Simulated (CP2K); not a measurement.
# A workflow on C2H7FNSi− (SMILES CN[Si-](C)F)

Wanted: a structure relaxation (singlet C2H7FNSi−, PM6), then energy and forces (triplet C2H7FNSi−, PM6), then a structure relaxation (triplet C2H7FNSi−, PM6) of C2H7FNSi. 

The calculation is run with CP2K 2026.2.

1 further run of the same task is left out (it didn't finish).

**1. The structure to begin with**

The species is C2H7FNSi− (12 atoms), meant as a singlet with charge -1. SMILES: `CN[Si-](C)F`. The coordinates come from a GFN2-xTB relaxation. This is one conformer, not always the lowest. The run starts from this shape.

Bond lengths: C1–N2 1.432 Å, N2–Si3 1.788 Å, Si3–C4 1.930 Å, Si3–F5 1.744 Å, C1–H6 1.108 Å, C1–H7 1.090 Å, C1–H8 1.105 Å, N2–H9 1.013 Å, C4–H10 1.094 Å, C4–H11 1.096 Å, C4–H12 1.094 Å. Some angles: C1–N2–Si3 122.6°, N2–Si3–C4 101.3°, N2–Si3–F5 100.3°, C4–Si3–F5 95.9°, C1–N2–H9 110.5°, Si3–N2–H9 111.8°, N2–C1–H6 114.3°, N2–C1–H7 108.7°, N2–C1–H8 111.6°, Si3–C4–H10 109.4°.

**2. A geometry optimisation at PM6 (run 1)**

Contents of molecule.pdb:

```
HETATM    1 C    MOL A   1      -1.440  -0.343   0.517  1.00  0.00           C
HETATM    2 N    MOL A   1      -0.236  -0.140   1.265  1.00  0.00           N
HETATM    3 Si   MOL A   1       1.181   0.722   0.596  1.00  0.00          SI
HETATM    4 C    MOL A   1       1.410  -0.181  -1.094  1.00  0.00           C
HETATM    5 F    MOL A   1       0.404   2.139  -0.061  1.00  0.00           F
HETATM    6 H    MOL A   1      -2.052   0.571   0.380  1.00  0.00           H
HETATM    7 H    MOL A   1      -1.178  -0.714  -0.474  1.00  0.00           H
HETATM    8 H    MOL A   1      -2.093  -1.096   0.995  1.00  0.00           H
HETATM    9 H    MOL A   1      -0.451   0.165   2.207  1.00  0.00           H
HETATM   10 H    MOL A   1       2.357   0.130  -1.546  1.00  0.00           H
HETATM   11 H    MOL A   1       0.627   0.011  -1.837  1.00  0.00           H
HETATM   12 H    MOL A   1       1.471  -1.263  -0.948  1.00  0.00           H
END
```

Contents of qs.inp:

```
&FORCE_EVAL
 METHOD QUICKSTEP
 &DFT
  CHARGE -1
  &QS
   METHOD PM6
   EPS_DEFAULT 1.0E-10
   &SE
    &COULOMB
     CUTOFF [angstrom] 50
     RC_RANGE [angstrom] 0
    &END
    &EXCHANGE
     CUTOFF [angstrom] 50
     RC_RANGE [angstrom] 0
    &END
   &END
  &END
  &POISSON
   PERIODIC NONE
   POISSON_SOLVER ANALYTIC
  &END
  &SCF
   SCF_GUESS ATOMIC
   EPS_SCF 1.0E-07
   MAX_SCF 80
   ADDED_MOS 4
   &DIAGONALIZATION
    ALGORITHM STANDARD
   &END
   &MIXING
    METHOD DIRECT_P_MIXING
    ALPHA 0.4
   &END
  &END
  &PRINT
   &MOMENTS
    PERIODIC F
    REFERENCE COM
    MAX_MOMENT 1
   &END
   &MULLIKEN OFF
   &END
   &HIRSHFELD OFF
   &END
  &END
 &END
 &SUBSYS
  &CELL
   ABC 20.5 19.4 20
   PERIODIC NONE
  &END
  &TOPOLOGY
   COORD_FILE_NAME molecule.pdb
   COORD_FILE_FORMAT PDB
   CONN_FILE_FORMAT OFF
   &CENTER_COORDINATES
   &END
  &END
 &END
&END

&MOTION
 &GEO_OPT
  OPTIMIZER LBFGS
  MAX_ITER 100
  MAX_FORCE 4.5E-04
  RMS_FORCE 3.0E-04
 &END
 &PRINT
  &TRAJECTORY
   &EACH
    GEO_OPT 1
   &END
  &END
  &FORCES ON
   &EACH
    GEO_OPT 1
   &END
  &END
  &RESTART OFF
  &END
  &RESTART_HISTORY OFF
  &END
 &END
&END

&GLOBAL
 PROJECT_NAME qs
 RUN_TYPE GEO_OPT
 PRINT_LEVEL LOW
&END
```

Launch:

```
$ OMP_NUM_THREADS=1 cp2k.psmp -i qs.inp > qs.out 2>&1
```

Log:

```text
CP2K| version string:                                       CP2K version 2026.2
 CP2K| Input file name                                                    qs.inp

 GLOBAL| Basis set file name                                           BASIS_SET
 GLOBAL| Potential file name                                           POTENTIAL
 GLOBAL| Coordinate file name                                       molecule.pdb
 GLOBAL| Method name                                                        CP2K
 GLOBAL| Project name                                                         qs
 GLOBAL| Run type                                                        GEO_OPT
 GLOBAL| FFT library                                                       FFTW3
 GLOBAL| Diagonalization library                                       ScaLAPACK
 GLOBAL| Global print level                                                  LOW
 GLOBAL| Total number of message passing processes                             1
 GLOBAL| Number of threads for this process                                    1
 GLOBAL| CPU model name           Intel(R) Xeon(R) Platinum 8259CL CPU @ 2.50GHz

                                   2008 - 2015

 SEMIEMPIRICAL|                             Coulomb Integral cutoff/taper values
 SEMIEMPIRICAL| Cutoff [a.u.]                                             94.486
 SEMIEMPIRICAL| Taper  [a.u.]                                             94.486
 SEMIEMPIRICAL| Range  [a.u.]                                              0.000

 SEMIEMPIRICAL|                            Exchange Integral cutoff/taper values
 SEMIEMPIRICAL| Cutoff [a.u.]                                             94.486
 SEMIEMPIRICAL| Taper  [a.u.]                                             94.486
 SEMIEMPIRICAL| Range  [a.u.]                                              0.000

 TOTAL NUMBERS AND MAXIMUM NUMBERS

  Total number of            - Atomic kinds:                                   5
                             - Atoms:                                         12
                             - Shell sets:                                    18
                             - Shells:                                        18
                             - Primitive Cartesian functions:                108
                             - Cartesian basis functions:                     33
                             - Spherical basis functions:                     32

  Maximum angular momentum of the orbital basis functions:                     2

 SCF PARAMETERS         Density guess:                                    ATOMIC
                        --------------------------------------------------------
                        max_scf:                                              80
                        max_scf_history:                                       0
                        max_diis:                                              4
                        --------------------------------------------------------
                        eps_scf:                                        1.00E-07
                        eps_scf_history:                                0.00E+00
                        eps_diis:                                       1.00E-01
                        eps_eigval:                                     1.00E-05
                        --------------------------------------------------------
                        level_shift [a.u.]:                             0.000000
                        added MOs                                         4    0
                        --------------------------------------------------------
                        Mixing method:                           DIRECT_P_MIXING
                        --------------------------------------------------------
                        No outer SCF

 *******************************************************************************
 ***                     STARTING GEOMETRY OPTIMIZATION                      ***
 ***                                 L-BFGS                                  ***
 *******************************************************************************

 L-BFGS| RUNNING THE L-BFGS-B CODE
 L-BFGS| Machine precision = 2.220D-16

 L-BFGS| N =           36    M =            5
 L-BFGS| This problem is unconstrained.

 L-BFGS| At X0         0 variables are exactly at the bounds

 --------------------------
 OPTIMIZATION STEP:      1
 --------------------------

 Extrapolation method: initial_guess

 Number of electrons:                                                         32
 Number of occupied orbitals:                                                 16
 Number of molecular orbitals:                                                20

 Number of orbital functions:                                                 32
 Number of independent orbital functions:                                     32

 SCF WAVEFUNCTION OPTIMIZATION

[... 41 lines left out ...]
 SE_DIPOLE| Derivative [a.u.]       0.00000000       0.00000000       0.00000000
[... 112 lines left out ...]
 SE_DIPOLE| Dipole type                                             non-periodic
[... 49 lines left out ...]
  Step     Update method      Time    Convergence         Total energy    Change
[... 60 lines left out ...]
 OPT| Convergence limit for maximum gradient                        0.0004500000
[... 72 lines left out ...]
 OPT| Convergence limit for maximum step size                       0.0030000000
[... 64 lines left out ...]
 SE_DIPOLE| Moment [a.u.]           1.67655882       0.91652830       0.60361771
[... 64 lines left out ...]
  *** SCF run converged in    13 steps ***
[... 38 lines left out ...]
 OPT| Maximum gradient is converged                                           NO
[... 74 lines left out ...]
 OPT| Maximum step size is converged                                          NO
[... 65 lines left out ...]
 SE_DIPOLE| Moment [Debye]          4.45279262       2.71149435       1.44872306
[... 74 lines left out ...]
  Total energy [eV]:                                        -1066.31571436523541
[... 34 lines left out ...]
 OPT| Convergence limit for RMS gradient                            0.0003000000
[... 73 lines left out ...]
 OPT| Convergence limit for RMS step size                           0.0015000000
[... 59 lines left out ...]
 SE_DIPOLE| Derivative [a.u.]       0.00000000       0.00000000       0.00000000
[... 76 lines left out ...]
  Heat of formation [kcal/mol]:                              -106.84074890161968
[... 32 lines left out ...]
 OPT| RMS gradient is converged                                               NO
[... 75 lines left out ...]
 OPT| RMS step size is converged                                              NO
[... 70 lines left out ...]
 OPT| Total energy [hartree]                                      -39.1885831992
[... 68 lines left out ...]
 SE_DIPOLE| Dipole type                                             non-periodic
[... 49 lines left out ...]
  Step     Update method      Time    Convergence         Total energy    Change
[... 67 lines left out ...]
 OPT| Total energy [hartree]                                      -39.1896066959
[... 68 lines left out ...]
 SE_DIPOLE| Dipole type                                             non-periodic
[... 49 lines left out ...]
  Step     Update method      Time    Convergence         Total energy    Change
[... 54 lines left out ...]
 OPT| Convergence limit for maximum gradient                        0.0004500000
[... 70 lines left out ...]
 OPT| Convergence limit for maximum step size                       0.0030000000
[... 62 lines left out ...]
 SE_DIPOLE| Moment [a.u.]           1.81559700       0.95294911       0.54234659
[... 65 lines left out ...]
  *** SCF run converged in    14 steps ***
[... 38 lines left out ...]
 OPT| Maximum gradient is converged                                           NO
[... 71 lines left out ...]
 OPT| Maximum step size is converged                                          NO
[... 62 lines left out ...]
 SE_DIPOLE| Moment [Debye]          4.60065041       2.43312476       1.39973092
[... 73 lines left out ...]
  Total energy [eV]:                                        -1066.40576911287963
[... 34 lines left out ...]
 OPT| Convergence limit for RMS gradient                            0.0003000000
[... 72 lines left out ...]
 OPT| Convergence limit for RMS step size                           0.0015000000
[... 59 lines left out ...]
 SE_DIPOLE| Derivative [a.u.]       0.00000000       0.00000000       0.00000000
[... 73 lines left out ...]
  Heat of formation [kcal/mol]:                              -107.94813156302634
[... 61 lines left out ...]
 OPT| Total energy [hartree]                                      -39.1897151613
[... 68 lines left out ...]
 SE_DIPOLE| Dipole type                                             non-periodic
[... 49 lines left out ...]
  Step     Update method      Time    Convergence         Total energy    Change
[... 54 lines left out ...]
 OPT| Convergence limit for maximum gradient                        0.0004500000
[... 70 lines left out ...]
 OPT| Convergence limit for maximum step size                       0.0030000000
[... 61 lines left out ...]
 SE_DIPOLE| Moment [a.u.]           1.81911534       0.97486043       0.55321932
[... 61 lines left out ...]
  *** SCF run converged in    10 steps ***
[... 6 lines left out ...]
  Total energy [eV]:                                        -1066.40657291951766

  Atomic reference energy [eV]:                              1061.72516517428835
  Heat of formation [kcal/mol]:                              -107.95583578280733

 SE_DIPOLE| Dipole type                                             non-periodic
 SE_DIPOLE| Moment [a.u.]           1.81927002       0.97518627       0.55301205
 SE_DIPOLE| Moment [Debye]          4.62412270       2.47867602       1.40561629
 SE_DIPOLE| Derivative [a.u.]       0.00000000       0.00000000       0.00000000

 ENERGY| Total FORCE_EVAL ( QS ) energy [hartree]            -39.189722159704864

 L-BFGS| At iterate   50    f= -3.91897D+01    |proj g|=  1.93791D-04

 OPT| **************************************************************************
 OPT| Step number                                                             50
 OPT| Optimization method                                                  LBFGS
 OPT| Total energy [hartree]                                      -39.1897221597
 OPT| Effective energy change [hartree]                            -0.0000008167
 OPT| Decrease in energy                                                     YES
 OPT| Used time [s]                                                        0.036
 OPT|
 OPT| Maximum step size                                             0.0022642045
 OPT| Convergence limit for maximum step size                       0.0030000000
 OPT| Maximum step size is converged                                         YES
 OPT|
 OPT| RMS step size                                                 0.0007140118
 OPT| Convergence limit for RMS step size                           0.0015000000
 OPT| RMS step size is converged                                             YES
 OPT|
 OPT| Maximum gradient                                              0.0001937907
 OPT| Convergence limit for maximum gradient                        0.0004500000
 OPT| Maximum gradient is converged                                          YES
 OPT|
 OPT| RMS gradient                                                  0.0000669845
 OPT| Convergence limit for RMS gradient                            0.0003000000
 OPT| RMS gradient is converged                                              YES
 OPT| **************************************************************************
 OPT| Estimated peak process memory after this step [MiB]                    189

 *******************************************************************************
 ***                    GEOMETRY OPTIMIZATION COMPLETED                      ***
 *******************************************************************************

 write_final_structure: Optimization converged, writing XYZ file gladly:
  qs-FINAL-1_50.xyz

 write_final_structure: Optimization converged, writing CIF file gladly:
  qs-FINAL-1_50.cif

 write_final_structure: Done!

                    Reevaluating energy at the minimum

 Extrapolation method: ASPC

 Number of electrons:                                                         32
 Number of occupied orbitals:                                                 16
 Number of molecular orbitals:                                                20

 Number of orbital functions:                                                 32
 Number of independent orbital functions:                                     32

 SCF WAVEFUNCTION OPTIMIZATION

  Step     Update method      Time    Convergence         Total energy    Change
  ------------------------------------------------------------------------------
     1 P_Mix/Diag. 0.40E+00    0.0     0.00046782       -39.1897211483 -3.92E+01
     2 P_Mix/Diag. 0.40E+00    0.0     0.00036112       -39.1897214376 -2.89E-07
     3 DIIS/Diag.  0.38E-04    0.0     0.00047117       -39.1897216587 -2.21E-07
     4 DIIS/Diag.  0.93E-05    0.0     0.00001976       -39.1897221569 -4.98E-07
     5 DIIS/Diag.  0.16E-04    0.0     0.00001342       -39.1897221529  3.99E-09
     6 DIIS/Diag.  0.12E-04    0.0     0.00005147       -39.1897221557 -2.75E-09
     7 DIIS/Diag.  0.71E-06    0.0     0.00000348       -39.1897221597 -4.03E-09
     8 DIIS/Diag.  0.33E-06    0.0     0.00000230       -39.1897221597 -1.17E-11
     9 DIIS/Diag.  0.11E-06    0.0     0.00000049       -39.1897221597 -3.01E-12
    10 DIIS/Diag.  0.68E-07    0.0     0.00000008       -39.1897221597 -2.06E-13

  *** SCF run converged in    10 steps ***

  Core-core repulsion energy [eV]:                           2131.58340151521315
  Core Hamiltonian energy [eV]:                             -1776.76722124121261
  Two-electron integral energy [eV]:                        -2842.44550638703822
  Electronic energy [eV]:                                   -3197.98997443473172

  Total energy [eV]:                                        -1066.40657291951834

  Atomic reference energy [eV]:                              1061.72516517428835
  Heat of formation [kcal/mol]:                              -107.95583578282070

 SE_DIPOLE| Dipole type                                             non-periodic
 SE_DIPOLE| Moment [a.u.]           1.81926944       0.97518647       0.55301193
 SE_DIPOLE| Moment [Debye]          4.62412123       2.47867653       1.40561598
 SE_DIPOLE| Derivative [a.u.]       0.00000000       0.00000000       0.00000000

 ENERGY| Total FORCE_EVAL ( QS ) energy [hartree]            -39.189722159704822

 MEMORY| Estimated peak process memory [MiB]                                 189

 -------------------------------------------------------------------------------
 -                                                                             -
 -                                T I M I N G                                  -
 -                                                                             -
 -------------------------------------------------------------------------------
 SUBROUTINE                       CALLS  ASD         SELF TIME        TOTAL TIME
                                MAXIMUM       AVERAGE  MAXIMUM  AVERAGE  MAXIMUM
 CP2K                                 1  1.0    0.005    0.005    2.938    2.938
 cp_geo_opt                           1  2.0    0.000    0.000    2.925    2.925
 geoopt_lbfgs                         1  3.0    0.001    0.001    2.925    2.925
 cp_eval_at                          55  5.0    0.009    0.009    2.901    2.901
 cp_opt_gopt_step                    50  4.0    0.009    0.009    2.888    2.888
 qs_forces                           54  6.0    0.006    0.006    2.856    2.856
 qs_energies                         55  7.0    0.003    0.003    2.665    2.665
 scf_env_do_scf                      55  8.0    0.002    0.002    2.458    2.458
 scf_env_do_scf_inner_loop          868  9.0    0.054    0.054    2.455    2.455
 qs_scf_new_mos                     868 10.0    0.012    0.012    1.744    1.744
 calculate_dm_sparse                922 11.0    0.007    0.007    0.993    0.993
 cp_dbcsr_plus_fm_fm_t              922 12.0    0.014    0.014    0.982    0.982
 dbcsr_multiply_generic             922 13.0    0.044    0.044    0.715    0.715
 rebuild_ks_matrix                  922 10.8    0.002    0.002    0.644    0.644
 build_se_fock_matrix               922 11.8    0.013    0.013    0.642    0.642
 -------------------------------------------------------------------------------

 -------------------------------------------------------------------------------
```

It took 4.2 s on 1 thread of Intel Xeon Platinum 8259CL at 2.50GHz (Skylake/Cascade Lake), shared host; peak memory 0.19 GiB.

Steps, from the record of the run:

| step | energy from the first frame kept (eV) | largest force (eV/Å) |
| --- | --- | --- |
| 1 | 0.0000 | 0.9928 |
| 4 | -0.0737 | 0.3388 |
| 7 | -0.1407 | 0.3830 |
| 10 | -0.1908 | 0.3934 |
| 13 | -0.2199 | 0.1686 |
| 16 | -0.2309 | 0.1974 |
| 19 | -0.2388 | 0.1897 |
| 22 | -0.2427 | 0.0479 |
| 25 | -0.2454 | 0.0632 |
| 28 | -0.2466 | 0.0999 |
| 31 | -0.2475 | 0.0263 |
| 34 | -0.2478 | 0.0206 |
| 37 | -0.2483 | 0.0927 |
| 40 | -0.2493 | 0.0401 |
| 43 | -0.2504 | 0.0308 |
| 46 | -0.2508 | 0.0129 |
| 49 | -0.2509 | 0.0120 |
| 51 | -0.2509 | 0.0104 |

After the run. Bond lengths: C1–N2 1.478 Å, N2–Si3 1.753 Å, Si3–C4 1.948 Å, Si3–F5 1.657 Å, C1–H6 1.101 Å, C1–H7 1.103 Å, C1–H8 1.100 Å, N2–H9 1.022 Å, C4–H10 1.093 Å, C4–H11 1.086 Å, C4–H12 1.092 Å. Some angles: C1–N2–Si3 135.3°, N2–Si3–C4 106.1°, N2–Si3–F5 119.0°, C4–Si3–F5 100.8°, C1–N2–H9 111.7°, Si3–N2–H9 112.5°, N2–C1–H6 112.0°, N2–C1–H7 109.5°, N2–C1–H8 111.4°, Si3–C4–H10 107.3°.

[end of part 1 of 3]
